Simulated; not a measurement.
# ScB3: structure types compared, part 2 of 4

Which of 2 starting structures gives the lowest energy for ScB3? Each is relaxed alike.

DFT PBE, scalar-relativistic, plane waves, PAW. The steps go on from the part before.

### Step 3. A loose first relaxation (candidate A)

File input.yaml:

```yaml
crystal:
  lattice:
    - [4.9836561816, 0.0, 0.0]
    - [-2.4918280908, 4.315972857, 0.0]
    - [0.0, 0.0, 4.8520017356]
  atoms:
    - { symbol: Sc, position: [0.0, 0.0, 0.0] }
    - { symbol: Sc, position: [0.0, 0.0, 0.5] }
    - { symbol: B, position: [0.26, 0.0, 0.25] }
    - { symbol: B, position: [0.26, 0.26, 0.75] }
    - { symbol: B, position: [0.0, 0.26, 0.25] }
    - { symbol: B, position: [0.74, 0.0, 0.75] }
    - { symbol: B, position: [0.74, 0.74, 0.25] }
    - { symbol: B, position: [0.0, 0.74, 0.75] }
basis:
  ecutwfc: 420
kpoints:
  mp_grid: { grid: [6, 6, 4] }
hamiltonian:
  xc: pbe
scf:
  occupations: { method: gaussian, width: 0.1 }
  lower_state_search: "off"
output:
  forces: true
  stress: true
  eigenvalues: true
relax:
  adjacent_minimum: "off"
  f_tol: 0.04
  max_steps: 70
  cell: { stress_tol: 0.4 }
```

On the command line:

```bash
$ dft run input.yaml --threads 1 --pin off --max-ram 2560MiB --backend cpu --events-out ev --progress --plain --runs-dir out
```

Output:

```text
Warning: RAYON_NUM_THREADS=1 ignored (pool sized by the plan → 1); use --threads N
Engine: dft, x86_64-unknown-linux-gnu
Pseudopotentials: kind: paw
Pseudopotential: Sc, paw, valence charge 11, recommended cutoff 420 eV (normal), Sc.paw
Pseudopotential: B, paw, valence charge 3, recommended cutoff 420 eV (normal), B.paw
Functional definition: PBE
  parameter kappa = 0.804
  parameter beta = 0.06672455060314922
  exchange = pbe_x(kappa = kappa, mu = beta*pi^2/3)
  correlation = pbe_c(beta = beta)
Crystal: 8 atoms, lattice volume = 104.363 Å³
Basis set: ecut = 420 eV, 2075 PW (Γ), exchange–correlation on 72×72×72 points (8 copies of the dense FFT grid, shifted against one another)
Bands: 28, of which v1, the nominal top of the filled ones, is band 20 counted from 1 (19 counted from 0)
Symmetry: 24 space group operations
Space group: P63/mcm (ITA 193), of the structure as read, at distance tolerance 4.7e-5 Å
k-points: 21 of 144
Non-local potential: Sc, projectors of the file, l = 0: 3, l = 1: 2, l = 2: 3, l = 3: 1
Non-local potential: B, projectors of the file, l = 0: 2, l = 1: 2, l = 2: 1
PAW form: soft (Blöchl's): semilocal exchange-correlation on the pseudo side does not see the compensation charge
PAW one-centre angular grid: Sc, 590 points (default); XC on 64 Gauss nodes
PAW one-centre angular grid: B, 110 points (default); XC on 64 Gauss nodes
Initial density: superposition of atomic densities (neutral atoms: chi_scale 0, normalization atom), corrected by the library's trained network
Initial wavefunctions: pseudopotential atomic-orbital guess
Functional: x = pbe(κ = 0.804, μ = 0.2195149727645171), c = pbe(β = 0.06672455060314922)
SCF iter   1: F=—  HF=-5167.649584 eV  |F-HF|=—  |Δ(HF+E_count)|=         —  Δρ=1.87e-2  dr2=4.80e-1  ethr=1.77e-3  ⟨swp⟩=5.7  Hψ=2526  notcnv=0
preconditioner: auto → Kerker (q_TF=auto, 2.325 Å⁻¹)  [metal: Δε(μ)=0.052 eV  Ē_g=5.365 eV  σ=0.100 eV  W_gap=0.29  n_scr=20 (ndim 8)  ℏωp=17.8 eV  f_vac=0.002  D(μ)=5.22/eV (n_scr^D=58)]
SCF iter   2: F=—  HF=-5167.581697 eV  |F-HF|=—  |Δ(HF+E_count)|=   6.79e-2  Δρ=9.04e-3  dr2=1.11e-1  ethr=1.20e-3  ⟨swp⟩=2.0  Hψ=837  notcnv=0  defer=25
SCF iter   3: F=—  HF=-5167.575562 eV  |F-HF|=—  |Δ(HF+E_count)|=   6.13e-3  Δρ=2.37e-3  dr2=1.15e-2  ethr=2.78e-4  ⟨swp⟩=2.9  Hψ=1029  notcnv=0  defer=30
SCF iter   4: F=—  HF=-5167.577052 eV  |F-HF|=—  |Δ(HF+E_count)|=   1.49e-3  Δρ=1.01e-3  dr2=2.33e-3  ethr=2.88e-5  ⟨swp⟩=1.8  Hψ=731  notcnv=0  defer=30
SCF iter   5: F=—  HF=-5167.577429 eV  |F-HF|=—  |Δ(HF+E_count)|=   3.77e-4  Δρ=2.06e-4  dr2=6.86e-5  ethr=5.82e-6  ⟨swp⟩=2.0  Hψ=757  notcnv=0  defer=30
SCF iter   6: F=—  HF=-5167.577453 eV  |F-HF|=—  |Δ(HF+E_count)|=   2.41e-5  Δρ=6.44e-5  dr2=4.94e-6  ethr=1.72e-7  ⟨swp⟩=2.0  Hψ=800  notcnv=0  defer=32
SCF iter   7: F=—  HF=-5167.577459 eV  |F-HF|=—  |Δ(HF+E_count)|=   5.37e-6  Δρ=1.62e-5  dr2=3.39e-7  ethr=1.24e-8  ⟨swp⟩=2.0  Hψ=786  notcnv=0  defer=32
SCF iter   8: F=-5167.577459 eV  HF=-5167.577459 eV  |F-HF|=5.71e-9  |Δ(HF+E_count)|=   3.17e-7  Δρ=2.70e-6  dr2=6.19e-9  ethr=2.50e-10  ⟨swp⟩=9.7  Hψ=2500  notcnv=0
SCF 1 converged in 8 iterations: F = -5167.577459 eV  dr2 = 6.19e-9
relax step   1: F+E_penalty+E_count = -5167.57745899 eV  Δ(F+E_penalty+E_count) = +0.000e0 eV  max|allowed force component| = 7.997e0 eV/Å  Δτ_max = 0.0000 Å  P = +65.826 GPa  Ω = 104.363 Å³  (8 SCF iters, dr2 threshold 1.00e-7 eV, accepted)
Crystal: 8 atoms, lattice volume = 110.372 Å³
Basis set: ecut = 420 eV, 2159 PW (Γ), exchange–correlation on 72×72×72 points (8 copies of the dense FFT grid, shifted against one another)
Initial density: handed on by an earlier stage of this run
Initial wavefunctions: those handed on with the density
SCF iter   1: F=—  HF=-5174.012348 eV  |F-HF|=—  |Δ(HF+E_count)|=         —  Δρ=2.75e-2  dr2=2.30e0  ethr=3.10e-3  ⟨swp⟩=7.0  Hψ=2754  notcnv=0
preconditioner: auto → Kerker (q_TF=auto, 2.304 Å⁻¹)  [metal: Δε(μ)=0.068 eV  Ē_g=5.027 eV  σ=0.100 eV  W_gap=0.35  n_scr=20 (ndim 8)  ℏωp=17.3 eV  f_vac=0.000  D(μ)=4.03/eV (n_scr^D=28)]
SCF iter   2: F=—  HF=-5173.692184 eV  |F-HF|=—  |Δ(HF+E_count)|=   3.20e-1  Δρ=1.19e-2  dr2=5.11e-1  ethr=3.10e-3  ⟨swp⟩=2.0  Hψ=930  notcnv=0  defer=19
SCF iter   3: F=—  HF=-5173.588407 eV  |F-HF|=—  |Δ(HF+E_count)|=   1.04e-1  Δρ=3.73e-3  dr2=2.98e-2  ethr=1.28e-3  ⟨swp⟩=2.0  Hψ=827  notcnv=0  defer=32
SCF iter   4: F=—  HF=-5173.585554 eV  |F-HF|=—  |Δ(HF+E_count)|=   2.85e-3  Δρ=1.26e-3  dr2=2.22e-3  ethr=7.45e-5  ⟨swp⟩=2.1  Hψ=730  notcnv=0  defer=33
SCF iter   5: F=—  HF=-5173.586089 eV  |F-HF|=—  |Δ(HF+E_count)|=   5.35e-4  Δρ=2.83e-4  dr2=1.29e-4  ethr=5.55e-6  ⟨swp⟩=2.1  Hψ=792  notcnv=0  defer=33
SCF iter   6: F=—  HF=-5173.586175 eV  |F-HF|=—  |Δ(HF+E_count)|=   8.58e-5  Δρ=6.80e-5  dr2=5.83e-6  ethr=3.21e-7  ⟨swp⟩=2.0  Hψ=841  notcnv=0  defer=35
SCF iter   7: F=-5173.586183 eV  HF=-5173.586183 eV  |F-HF|=9.98e-8  |Δ(HF+E_count)|=   7.79e-6  Δρ=1.45e-5  dr2=2.10e-7  ethr=2.00e-9  ⟨swp⟩=10.2  Hψ=2928  notcnv=0
SCF 2 converged in 7 iterations: F = -5173.586183 eV  dr2 = 2.10e-7
relax step   2: F+E_penalty+E_count = -5173.58618301 eV  Δ(F+E_penalty+E_count) = -6.009e0 eV  max|allowed force component| = 6.437e0 eV/Å  Δτ_max = 0.0589 Å  P = +49.865 GPa  Ω = 110.372 Å³  energy of the carried Pulay correction = -4.682e-3 eV  (7 SCF iters, dr2 threshold 8.00e-7 eV, accepted)
Crystal: 8 atoms, lattice volume = 118.074 Å³
Basis set: ecut = 420 eV, 2291 PW (Γ), exchange–correlation on 72×72×72 points (8 copies of the dense FFT grid, shifted against one another)
SCF iter   1: F=—  HF=-5180.491200 eV  |F-HF|=—  |Δ(HF+E_count)|=         —  Δρ=3.49e-2  dr2=4.19e0  ethr=3.10e-3  ⟨swp⟩=7.0  Hψ=2654  notcnv=0
preconditioner: auto → Kerker (q_TF=auto, 2.278 Å⁻¹)  [metal: Δε(μ)=0.028 eV  Ē_g=4.771 eV  σ=0.100 eV  W_gap=0.16  n_scr=20 (ndim 8)  ℏωp=16.7 eV  f_vac=0.000  D(μ)=7.30/eV (n_scr^D=70)]
SCF iter   2: F=—  HF=-5179.860217 eV  |F-HF|=—  |Δ(HF+E_count)|=   6.31e-1  Δρ=1.42e-2  dr2=8.09e-1  ethr=3.10e-3  ⟨swp⟩=2.0  Hψ=978  notcnv=0  defer=33
SCF iter   3: F=—  HF=-5179.705142 eV  |F-HF|=—  |Δ(HF+E_count)|=   1.55e-1  Δρ=4.63e-3  dr2=3.18e-2  ethr=2.02e-3  ⟨swp⟩=2.0  Hψ=824  notcnv=0  defer=35
SCF iter   4: F=—  HF=-5179.703304 eV  |F-HF|=—  |Δ(HF+E_count)|=   1.84e-3  Δρ=1.10e-3  dr2=3.45e-3  ethr=7.96e-5  ⟨swp⟩=2.2  Hψ=773  notcnv=0  defer=35
SCF iter   5: F=—  HF=-5179.703538 eV  |F-HF|=—  |Δ(HF+E_count)|=   2.34e-4  Δρ=2.99e-4  dr2=1.27e-4  ethr=8.62e-6  ⟨swp⟩=2.0  Hψ=694  notcnv=0  defer=35
SCF iter   6: F=—  HF=-5179.703660 eV  |F-HF|=—  |Δ(HF+E_count)|=   1.22e-4  Δρ=7.07e-5  dr2=6.76e-6  ethr=3.18e-7  ⟨swp⟩=2.0  Hψ=832  notcnv=0  defer=35
SCF iter   7: F=-5179.703668 eV  HF=-5179.703668 eV  |F-HF|=1.80e-7  |Δ(HF+E_count)|=   8.64e-6  Δρ=1.55e-5  dr2=3.30e-7  ethr=2.00e-9  ⟨swp⟩=10.4  Hψ=2903  notcnv=0
SCF 3 converged in 7 iterations: F = -5179.703668 eV  dr2 = 3.30e-7
relax step   3: F+E_penalty+E_count = -5179.70366845 eV  Δ(F+E_penalty+E_count) = -6.117e0 eV  max|allowed force component| = 4.895e0 eV/Å  Δτ_max = 0.1010 Å  P = +30.328 GPa  Ω = 118.074 Å³  energy of the carried Pulay correction = -1.031e-2 eV  (7 SCF iters, dr2 threshold 8.00e-7 eV, accepted)
[... from here on, the SCF cycles and remarks between the steps are left out ...]
relax step   4: F+E_penalty+E_count = -5186.03286678 eV  Δ(F+E_penalty+E_count) = -6.329e0 eV  max|allowed force component| = 3.696e0 eV/Å  Δτ_max = 0.1948 Å  P = +7.788 GPa  Ω = 124.202 Å³  energy of the carried Pulay correction = -1.453e-2 eV  (7 SCF iters, dr2 threshold 8.00e-7 eV, accepted)
relax step   5: F+E_penalty+E_count = -5190.15601280 eV  Δ(F+E_penalty+E_count) = -4.123e0 eV  max|allowed force component| = 2.881e0 eV/Å  Δτ_max = 0.1926 Å  P = -5.898 GPa  Ω = 121.076 Å³  energy of the carried Pulay correction = -1.241e-2 eV  (7 SCF iters, dr2 threshold 8.00e-7 eV, accepted)
relax step   6: F+E_penalty+E_count = -5194.63867951 eV  Δ(F+E_penalty+E_count) = -4.483e0 eV  max|allowed force component| = 2.700e0 eV/Å  Δτ_max = 0.1944 Å  P = -16.098 GPa  Ω = 110.555 Å³  energy of the carried Pulay correction = -4.820e-3 eV  (6 SCF iters, dr2 threshold 8.00e-7 eV, accepted)
relax step   7: F+E_penalty+E_count = -5198.78568670 eV  Δ(F+E_penalty+E_count) = -4.147e0 eV  max|allowed force component| = 2.349e0 eV/Å  Δτ_max = 0.1600 Å  P = -20.619 GPa  Ω = 99.288 Å³  energy of the carried Pulay correction = +4.170e-3 eV  (6 SCF iters, dr2 threshold 8.00e-7 eV, accepted)
relax step   8: F+E_penalty+E_count = -5201.95802155 eV  Δ(F+E_penalty+E_count) = -3.172e0 eV  max|allowed force component| = 1.883e0 eV/Å  Δτ_max = 0.1176 Å  P = -17.474 GPa  Ω = 88.629 Å³  energy of the carried Pulay correction = +1.364e-2 eV  (6 SCF iters, dr2 threshold 8.00e-7 eV, accepted)
relax step   9: F+E_penalty+E_count = -5204.09242898 eV  Δ(F+E_penalty+E_count) = -2.134e0 eV  max|allowed force component| = 1.041e0 eV/Å  Δτ_max = 0.1009 Å  P = -5.700 GPa  Ω = 79.117 Å³  energy of the carried Pulay correction = +2.303e-2 eV  (6 SCF iters, dr2 threshold 8.00e-7 eV, accepted)
relax step  10: F+E_penalty+E_count = -5205.56152253 eV  Δ(F+E_penalty+E_count) = -1.469e0 eV  max|allowed force component| = 5.104e-1 eV/Å  Δτ_max = 0.0419 Å  P = +5.575 GPa  Ω = 74.024 Å³  energy of the carried Pulay correction = +2.847e-2 eV  (6 SCF iters, dr2 threshold 8.00e-7 eV, accepted)
relax step  11: F+E_penalty+E_count = -5206.77984113 eV  Δ(F+E_penalty+E_count) = -1.218e0 eV  max|allowed force component| = 1.316e-1 eV/Å  Δτ_max = 0.0256 Å  P = +18.243 GPa  Ω = 69.843 Å³  energy of the carried Pulay correction = +3.317e-2 eV  (6 SCF iters, dr2 threshold 8.00e-7 eV, accepted)
relax step  12: F+E_penalty+E_count = -5207.44577481 eV  Δ(F+E_penalty+E_count) = -6.659e-1 eV  max|allowed force component| = 1.750e-1 eV/Å  Δτ_max = 0.0036 Å  P = +10.185 GPa  Ω = 72.144 Å³  energy of the carried Pulay correction = +3.055e-2 eV  (5 SCF iters, dr2 threshold 8.00e-7 eV, accepted)
relax step  13: F+E_penalty+E_count = -5207.96624647 eV  Δ(F+E_penalty+E_count) = -5.205e-1 eV  max|allowed force component| = 1.473e-1 eV/Å  Δτ_max = 0.0013 Å  P = +7.276 GPa  Ω = 72.939 Å³  energy of the carried Pulay correction = +2.967e-2 eV  (5 SCF iters, dr2 threshold 8.00e-7 eV, accepted)
relax step  14: F+E_penalty+E_count = -5208.26674466 eV  Δ(F+E_penalty+E_count) = -3.005e-1 eV  max|allowed force component| = 4.672e-2 eV/Å  Δτ_max = 0.0072 Å  P = +3.452 GPa  Ω = 73.956 Å³  energy of the carried Pulay correction = +2.854e-2 eV  (6 SCF iters, dr2 threshold 8.00e-7 eV, accepted)
relax step  15: F+E_penalty+E_count = -5208.32655231 eV  Δ(F+E_penalty+E_count) = -5.981e-2 eV  max|allowed force component| = 4.142e-5 eV/Å  Δτ_max = 0.0037 Å  P = -0.260 GPa  Ω = 75.040 Å³  energy of the carried Pulay correction = +2.736e-2 eV  (6 SCF iters, dr2 threshold 8.00e-7 eV, accepted)
relax step  16: F+E_penalty+E_count = -5208.84800220 eV  Δ(F+E_penalty+E_count) = -5.214e-1 eV  max|allowed force component| = 4.139e-5 eV/Å  Δτ_max = 0.0000 Å  P = +4.654 GPa  Ω = 75.040 Å³  stress off target by 1.50e1 GPa  SCF on the basis re-selected at this cell (its energy is not comparable with the rows above)  (6 SCF iters)
relax step  17: F+E_penalty+E_count = -5209.01985418 eV  Δ(F+E_penalty+E_count) = -1.719e-1 eV  max|allowed force component| = 2.162e-2 eV/Å  Δτ_max = 0.0019 Å  P = +2.705 GPa  Ω = 76.177 Å³  energy of the carried Pulay correction = -1.355e-3 eV  (6 SCF iters, dr2 threshold 8.00e-7 eV, accepted)
relax step  18: F+E_penalty+E_count = -5209.05099487 eV  Δ(F+E_penalty+E_count) = -3.114e-2 eV  max|allowed force component| = 4.475e-4 eV/Å  Δτ_max = 0.0019 Å  P = -0.605 GPa  Ω = 78.102 Å³  energy of the carried Pulay correction = -3.779e-3 eV  (6 SCF iters, dr2 threshold 8.00e-7 eV, accepted)
relax step  19: F+E_penalty+E_count = -5209.05519145 eV  Δ(F+E_penalty+E_count) = -4.197e-3 eV  max|allowed force component| = 1.746e-3 eV/Å  Δτ_max = 0.0002 Å  P = -0.091 GPa  Ω = 77.737 Å³  energy of the carried Pulay correction = -3.334e-3 eV  (6 SCF iters, dr2 threshold 8.00e-7 eV, accepted)
Basis set: ecut = 420 eV, 1519 PW (Γ), exchange–correlation on 48×48×100 points (8 copies of the dense FFT grid, shifted against one another)
iter 1 solved again at ethr=1.76e-8 eV; its pass at ethr=3.10e-3 eV (dr2=7.02e-6 eV) is discarded
SCF iter   1: F=—  HF=-5209.060908 eV  |F-HF|=—  |Δ(HF+E_count)|=         —  Δρ=1.93e-4  dr2=3.48e-6  ethr=1.76e-8  ⟨swp⟩=3.7  Hψ=4080  notcnv=0
preconditioner: auto → Resta (q_TF=auto, 2.442 Å⁻¹)  ε∞=7.3  [insulator: Δε(μ)=0.106 eV  Ē_g=8.201 eV  σ=0.100 eV  W_gap=0.54  n_scr=22 (ndim 8)  ℏωp=20.6 eV  f_vac=0.000  D(μ)=2.07/eV (n_scr^D=10)  ε∞_Penn≈7.3]
SCF iter   2: F=—  HF=-5209.060939 eV  |F-HF|=—  |Δ(HF+E_count)|=   3.09e-5  Δρ=1.04e-4  dr2=9.47e-7  ethr=8.70e-9  ⟨swp⟩=2.4  Hψ=800  notcnv=0
SCF iter   3: F=—  HF=-5209.060948 eV  |F-HF|=—  |Δ(HF+E_count)|=   9.48e-6  Δρ=6.18e-6  dr2=7.49e-9  ethr=2.37e-9  ⟨swp⟩=2.0  Hψ=846  notcnv=0
iter 4 did not close the SCF: its close was put off for the readings that it lacked (scf_convergence_deferred on its scf_iter line)
SCF iter   4: F=-5209.060948 eV  HF=-5209.060948 eV  |F-HF|=8.91e-11  |Δ(HF+E_count)|=   1.95e-8  Δρ=6.58e-7  dr2=2.83e-10  ethr=1.87e-11  ⟨swp⟩=2.0  Hψ=844  notcnv=0
iter 5 did not close the SCF: its close was put off for the readings that it lacked (scf_convergence_deferred on its scf_iter line)
SCF iter   5: F=-5209.060948 eV  HF=-5209.060948 eV  |F-HF|=9.09e-13  |Δ(HF+E_count)|=  1.55e-11  Δρ=5.36e-8  dr2=1.70e-12  ethr=1.00e-12  ⟨swp⟩=2.1  Hψ=748  notcnv=0
SCF iter   6: F=-5209.060948 eV  HF=-5209.060948 eV  |F-HF|=1.82e-12  |Δ(HF+E_count)|=    0.00e0  Δρ=9.85e-9  dr2=8.43e-14  ethr=1.00e-12  ⟨swp⟩=2.1  Hψ=1633  notcnv=0
SCF 20 converged in 6 iterations: F = -5209.060948 eV  dr2 = 8.43e-14
relax step  20: F+E_penalty+E_count = -5209.06094842 eV  Δ(F+E_penalty+E_count) = -5.757e-3 eV  max|allowed force component| = 1.746e-3 eV/Å  Δτ_max = 0.0000 Å  P = -0.010 GPa  Ω = 77.737 Å³  stress off target by 7.80e-2 GPa  SCF on the basis re-selected at this cell (its energy is not comparable with the rows above)  (6 SCF iters)
basis re-selected at this cell: Δ(F+E_penalty+E_count) = -5.757e-3 eV, ΔP = +0.081 GPa vs the last step (what re-selecting the basis moved, of the pressure what is left beyond the Pulay correction that the steps carried, after the strain that the cell walked since its last selection, with what the two solves' SCF thresholds leave and, on support functions, any second-order correction that the steps lacked; it is no measure of the basis error at this ecutwfc). The dense FFT grid was sized anew with the basis: this SCF ran on 24×24×50 points, the steps before it on 24×24×48, so part of this shift can come from that change (see relax.cell in the input reference). This SCF's stress stands 7.80e-2 GPa from its target on what of the cell is left free (relax.cell.stress_tol is 4.00e-1 GPa) and its largest allowed force component is 1.75e-3 eV/Å (relax.f_tol is 4.00e-2 eV/Å): within both
SCF converged after 6 iterations
Free energy (F): -5209.060948 eV
Harris-Foulkes:  -5209.060948 eV  (|F-HF|=1.82e-12)
Internal energy: -5209.050579 eV  (E = F + TS)
E sigma→0 (E₀):  -5209.055764 eV
Entropy (-TS):   -0.010369 eV (-1.296 meV/atom)
Fermi energy:    12.195128 eV
--- Per-component energies (eV) ---
  E_band       = -194.295575
  E_kinetic    = 825.813951
  E_local      = -1623.578535  (includes V_loc(G=0)·N_el)
  E_nonlocal   = 232.538084
  E_hartree    = 556.499111
  E_xc         = -405.986089
  E_vxc        = -493.358448  (∫ρ·V_xc dr)
  E_paw        = -2382.892008  (= ΣΔE_a)
  E_vpaw       = -248.708848  (= ΣTr[D̂ρ^β])
  E_aug_tail   = 0.000002  (compensation charges beyond the density's cutoff)
  E_ewald      = -2411.445096
  E_smearing   = -0.010369  (= −TS)
  E_closure    = 0.000000  (closes the sum)
  Σ components = -5209.060948   (vs F -5209.060948, Δ=0.00e0)
--- Forces (eV/Å), atoms counted from 1 ---
  atom   1  Sc     0.00000000     0.00000000     0.00000000
  atom   2  Sc     0.00000000     0.00000000    -0.00000000
  atom   3  B     -0.00174611     0.00000000     0.00000000
  atom   4  B     -0.00087305    -0.00151217     0.00000000
  atom   5  B      0.00087305    -0.00151217     0.00000000
  atom   6  B      0.00174611     0.00000000     0.00000000
  atom   7  B      0.00087305     0.00151217     0.00000000
  atom   8  B     -0.00087305     0.00151217     0.00000000
  max |Σ_I F_I| component: 7.59e-19 eV/Å
--- Stress (GPa, compression-positive) ---
        0.024431       0.000000      -0.000000
       -0.000000       0.024431      -0.000000
       -0.000000      -0.000000      -0.078034
  P = ⅓ Tr σ = -0.0097 GPa (-0.097 kbar)
--- Band table (eV; the first three rows and the last of 21) ---
  k-point 0: bands = ["-37.1915", "-37.1853", "-16.0778", "-15.9520", "-15.7705", "-15.7705", "-15.7573", "-15.7573", "-2.0050", "-1.0237", "4.5448", "4.9047", "5.0410", "7.6763", "8.3274", "8.3274", "9.4640", "9.4640", "10.7694", "11.4919", "11.4919", "12.3344", "12.3344", "13.8976", "14.3067", "14.3067", "14.6489", "14.6489"]
  k-point 1: bands = ["-37.1906", "-37.1862", "-16.0596", "-15.9707", "-15.7685", "-15.7685", "-15.7592", "-15.7592", "-1.8837", "-1.1972", "4.9205", "4.9242", "5.0207", "7.0251", "8.4584", "8.4584", "9.2469", "9.2469", "11.3706", "11.5796", "11.5796", "12.1523", "12.1523", "13.4433", "14.7315", "14.7315", "15.0058", "15.0058"]
  k-point 2: bands = ["-37.1884", "-37.1884", "-16.0154", "-16.0154", "-15.7639", "-15.7639", "-15.7639", "-15.7639", "-1.5654", "-1.5654", "4.9720", "4.9720", "5.8720", "5.8720", "8.8128", "8.8128", "8.8128", "8.8128", "11.8255", "11.8255", "11.8255", "11.8255", "12.4505", "12.4505", "15.7324", "15.7324", "15.7324", "15.7324"]
  k-point 20: bands = ["-37.1667", "-37.1667", "-15.9642", "-15.9642", "-15.8989", "-15.8989", "-15.8989", "-15.8989", "1.3861", "1.3861", "1.3861", "1.3861", "4.2542", "4.2542", "8.8829", "8.8829", "8.8829", "8.8829", "12.5001", "12.5001", "12.5001", "12.5001", "14.4951", "14.4951", "14.6191", "14.6191", "14.6191", "14.6191"]
--- Relaxed structure (18 steps of the walk, 18 accepted, 2 SCFs on fresh bases) ---
  F+E_penalty+E_count = -5209.06094842 eV   max|allowed force component| = 1.746e-3 eV/Å   (the final SCF, on the basis selected at the relaxed cell)
  cell:  # Å, volume = 77.7373 Å³
    - [3.490983521904932, 8.990448975106626e-34, 0.0]
    - [-1.745491760952466, 3.02328041416254, 0.0]
    - [0.0, 0.0, 7.365519180422071]
  atoms:
    - { symbol: Sc, position: [-2.917763060299777e-18, -1.581033442325519e-18, 2.902329723909174e-34] }
    - { symbol: Sc, position: [-2.917763060299777e-18, -1.581033442325519e-18, 0.4999999999999999] }
    - { symbol: B, position: [0.5000320141473948, -1.5810334423255184e-18, 0.24999999999999994] }
    - { symbol: B, position: [0.5000320141473947, 0.5000320141473946, 0.7499999999999999] }
    - { symbol: B, position: [-1.1102230246251565e-16, 0.5000320141473946, 0.24999999999999994] }
    - { symbol: B, position: [0.49996798585260505, -1.5810334423255188e-18, 0.7499999999999999] }
    - { symbol: B, position: [0.4999679858526052, 0.4999679858526054, 0.24999999999999994] }
    - { symbol: B, position: [1.6653345369377348e-16, 0.4999679858526054, 0.7499999999999999] }
```

Run time: 88 s. Hardware: 1 thread of Intel Xeon Platinum 8259CL at 2.50GHz (Skylake/Cascade Lake), shared host; peak memory 0.47 GiB.

Step by step:

```
step  E - E(step 1) (eV/cell)  largest force component (eV/Å)  pressure (GPa)  volume (Å³)
   1                   0.0000                          7.9971           65.83       104.36
   2                  -6.0087                          6.4372           49.86       110.37
   3                 -12.1262                          4.8945           30.33       118.07
   4                 -18.4554                          3.6962            7.79       124.20
   5                 -22.5786                          2.8810           -5.90       121.08
   6                 -27.0612                          2.6997          -16.10       110.56
   7                 -31.2082                          2.3489          -20.62        99.29
   8                 -34.3806                          1.8832          -17.47        88.63
   9                 -36.5150                          1.0408           -5.70        79.12
  10                 -37.9841                          0.5104            5.57        74.02
  11                 -39.2024                          0.1316           18.24        69.84
  12                 -39.8683                          0.1750           10.19        72.14
  13                 -40.3888                          0.1473            7.28        72.94
  14                 -40.6893                          0.0467            3.45        73.96
  15                 -40.7491                          0.0000           -0.26        75.04
  16                 -41.2705                          0.0000            4.65        75.04
  17                 -41.4424                          0.0216            2.71        76.18
  18                 -41.4735                          0.0004           -0.60        78.10
  19                 -41.4777                          0.0017           -0.09        77.74
  20                 -41.4835                          0.0017           -0.01        77.74
```

Step 1 is the start. Steps 16, 20 each repeat the geometry before them on a plane-wave basis chosen anew, so the energy can jump there without any move.

|  | before | after | change |
| --- | --- | --- | --- |
| a (Å) | 4.984 | 3.491 | -30.0 % |
| b (Å) | 4.984 | 3.491 | -30.0 % |
| c (Å) | 4.852 | 7.366 | +51.8 % |
| volume (Å³/atom) | 13.05 | 9.72 | -25.5 % |
| shortest distance (Å) | 1.775 | 1.745 | -1.7 % |
| space group (0.01 Å) | P6_3/mcm | P6/mmm | changed |

(Continued in part 3 of 4.)
